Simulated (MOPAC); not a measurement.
# NbNH2SF2 (SMILES [NH2][Nb]([F])([F])=[S]) at PM6-DH2

What is the vertical ionisation energy of NbNH2SF2 at PM6-DH2? 

Program for the calculation: MOPAC 23.2.5.

## 1. The molecule

NbNH2SF2: 7 atoms, total charge 0, spin state singlet. As SMILES, `[NH2][Nb]([F])([F])=[S]`. Geometry: optimised at PM6-DH2. This is one conformer, not always the lowest.

Bond lengths: N1–Nb2 1.970 Å, Nb2–F3 1.918 Å, Nb2–F4 1.918 Å, Nb2–S5 2.148 Å, N1–H6 1.001 Å, N1–H7 1.006 Å. Angles: N1–Nb2–F3 110.6°, N1–Nb2–F4 110.6°, N1–Nb2–S5 104.2°, F3–Nb2–F4 116.7°, F3–Nb2–S5 106.9°, F4–Nb2–S5 106.9°, Nb2–N1–H6 126.7°, Nb2–N1–H7 120.3°, H6–N1–H7 113.0°.

## 2. Vibrational wavenumbers at PM6-DH2

The input, f2h2nnbs.mop:

```
pm6-dh2 thermo force threads=1 aux(precision=6)

[NH2][Nb]([F])([F])=[S]
N -0.845856 1 0.637920 1 0.615958 1
Nb 0.483213 1 -0.467234 1 -0.329906 1
F 1.803879 1 -1.127621 1 0.893616 1
F -0.386266 1 -1.765223 1 -1.441688 1
S 1.478615 1 0.913511 1 -1.640514 1
H -1.002661 1 1.618833 1 0.495800 1
H -1.457344 1 0.222892 1 1.298420 1
```

On the command line:

```sh
$ mopac f2h2nnbs.mop
```

f2h2nnbs.out:

```text
MOPAC v23.2.5
PM6-DH2 CALCULATION RESULTS
[...]
           Empirical Formula: H2 N Nb F2 S  =     7 atoms
      MOLECULAR POINT GROUP   :   Cs
[...]
          *                 WARNING                   *
          *                                           *
[...]
          *              END OF WARNING               *
          *                                           *
[...]
 DIPOLE           X         Y         Z       TOTAL
 POINT-CHG.    -4.208     0.139     0.315     4.222
 HYBRID         0.464     0.090     0.206     0.515
 SUM           -3.745     0.229     0.521     3.788
          GRADIENT NORM =   0.07520
[...]
          ZERO POINT ENERGY      17.674 KCAL/MOL
[...]
 FREQUENCY            98.80         N 1 -- Nb2         +30.9% (210.9%)      0.0%
[...]
 FREQUENCY           153.78         N 1 -- H 7         +18.5% (132.4%)     17.5%
[...]
 FREQUENCY           802.97         Nb2 -- F 3         +44.9% ( 73.1%)     93.6%
[...]
 FREQUENCY          1540.64         N 1 -- H 6         +47.9% ( 59.0%)      2.6%
[...]
 FREQUENCY          2811.84         N 1 -- H 7         +81.6% ( 91.8%)     99.6%
[...]
 FREQUENCY          2831.47         N 1 -- H 6         +83.3% ( 90.5%)     99.6%
[...]
   TEMP. (K)   PARTITION FUNCTION   H.O.F.    ENTHALPY  HEAT CAPACITY ENTROPY
                                   KCAL/MOL   CAL/MOLE    CAL/K/MOL  CAL/K/MOL
 298.00  VIB.     0.4568D+02                  2748.8418    16.4664    16.8186
         ROT.     0.2658D+06                   888.2803     2.9808    27.8022
         INT.     0.1214D+08                  3637.1221    19.4472    44.6209
         TRA.     0.2315D+28                  1480.4672     4.9680    41.4510
         TOT.                     -160.486    5117.5892    24.4152    86.0719
 200.00  VIB.     0.9461D+01                  1307.5070    12.7312    11.0032
         ROT.     0.1462D+06                   596.1613     2.9808    26.6136
[...]
           FORCE CONSTANT IN CARTESIAN COORDINATES (Millidynes/A)
    ATOM   CHEMICAL       X               Y               Z
   NUMBER   SYMBOL  FORCE CONSTANT  FORCE CONSTANT  FORCE CONSTANT
      1       N        7.384388        1.353967        5.175106
      2      Nb        7.206107        8.759970        8.441239
      3       F        0.848375        4.936408        0.187038
      4       F        0.869080        2.171747        2.930994
      5       S        0.570859        1.067227        4.322079
      6       H        2.115869        0.624437        2.615561
      7       H        1.752299        0.638286        2.878391
[...]
 * JOB ENDED NORMALLY *
[...]
```

Run time: 0.16 s. Hardware: 1 thread of Arm Neoverse V1, shared host.

## 3. The doublet cation: the energy at PM6-DH2

The input, input.mop:

```
PM6-DH2 DOUBLET CHARGE=1 DISP 1SCF UHF AUX(PRECISION=6) T=10M THREADS=1
F2H2NNbS energy

N     -0.845856 1     0.637920 1     0.615958 1
Nb     0.483213 1    -0.467234 1    -0.329906 1
F      1.803879 1    -1.127621 1     0.893616 1
F     -0.386266 1    -1.765223 1    -1.441688 1
S      1.478615 1     0.913511 1    -1.640514 1
H     -1.002661 1     1.618833 1     0.495800 1
H     -1.457344 1     0.222892 1     1.298420 1
```

On the command line:

```sh
$ mopac input.mop
```

input.out:

```text
MOPAC v23.2.5
PM6-DH2 CALCULATION RESULTS
[...]
           Empirical Formula: H2 N Nb F2 S  =     7 atoms
      MOLECULAR POINT GROUP   :   Cs
[...]
          *                 WARNING                   *
          *                                           *
[...]
          *              END OF WARNING               *
          *                                           *
[...]
     SCF FIELD WAS ACHIEVED
[...]
                              SUM =         40.68696 KCAL/MOL = FINAL HEAT OF FORMATION
          TOTAL ENERGY            =      -1430.41676 EV
          ELECTRONIC ENERGY       =      -3415.85461 EV
          CORE-CORE REPULSION     =       1985.43785 EV
          COSMO AREA              =        151.41 SQUARE ANGSTROMS
          COSMO VOLUME            =        167.16 CUBIC ANGSTROMS
          IONIZATION POTENTIAL    =         14.682090 EV
          ALPHA SOMO LUMO (EV)    =        -14.913 -5.864
          BETA  SOMO LUMO (EV)    =        -14.682 -7.733
          NO. OF ALPHA ELECTRONS  =         16
          NO. OF BETA  ELECTRONS  =         15
          MOLECULAR WEIGHT        =        178.9857         POINT GROUP:  Cs
[...]
                             CARTESIAN COORDINATES
   1    N       -0.845856000     0.637920000     0.615958000
   2   Nb        0.483213000    -0.467234000    -0.329906000
   3    F        1.803879000    -1.127621000     0.893616000
   4    F       -0.386266000    -1.765223000    -1.441688000
   5    S        1.478615000     0.913511000    -1.640514000
   6    H       -1.002661000     1.618833000     0.495800000
   7    H       -1.457344000     0.222892000     1.298420000
           Empirical Formula: H2 N Nb F2 S  =     7 atoms
      MOLECULAR POINT GROUP   :   Cs
[...]
              NET ATOMIC CHARGES AND DIPOLE CONTRIBUTIONS
  ATOM NO.   TYPE          CHARGE      No. of ELECS.   s-Pop       p-Pop       d-Pop
    1          N          -0.452641        5.4526     1.47934     3.97330
    2         Nb           1.272574        3.7274     0.65121     0.38775     2.68846
    3          F          -0.292155        7.2922     1.95027     5.34188
    4          F          -0.291206        7.2912     1.95028     5.34092
    5          S           0.231595        5.7684     1.92668     3.26235     0.57937
    6          H           0.260934        0.7391     0.73907
    7          H           0.270899        0.7291     0.72910
 DIPOLE           X         Y         Z       TOTAL
 POINT-CHG.    -1.522     4.708     0.126     4.949
 HYBRID         0.462    -0.282    -0.363     0.652
 SUM           -1.059     4.426    -0.237     4.558
[...]
                    (S**2)  =    1.306448
[...]
 * JOB ENDED NORMALLY *
[...]
```

Wall time 0.22 s (1 thread of Arm Neoverse V1, shared host).

## 4. Summary of results

At PM6-DH2:

| quantity | value |
| --- | --- |
| run 2, PM6-DH2: heat of formation | -160.5 kcal/mol |
| run 2, PM6-DH2: lowest harmonic wavenumber | 99 cm⁻¹ |
| run 2, PM6-DH2: highest harmonic wavenumber | 2831 cm⁻¹ |
| run 2, PM6-DH2: zero-point energy | 73.9 kJ/mol |
| doublet cation: total energy | -52.56685 Eh |
| doublet cation: HOMO energy (over α and β) | -14.68 eV |
| doublet cation: LUMO energy (over α and β) | -7.73 eV |
| doublet cation: dispersion energy | -2.73 kJ/mol |
| doublet cation: heat of formation | 40.7 kcal/mol |
| doublet cation: ⟨S²⟩ | 1.306 |
| vertical ionisation energy (to the doublet cation) | 8.724 eV |

**Reading.** Removing an electron at fixed nuclei costs 8.72 eV (842 kJ/mol). All 15 modes (run 2, PM6-DH2) are real, so the shape is a minimum at this level. ⟨S²⟩ (doublet cation) is 1.31 where a pure doublet has 0.75: the reference is spin-contaminated.
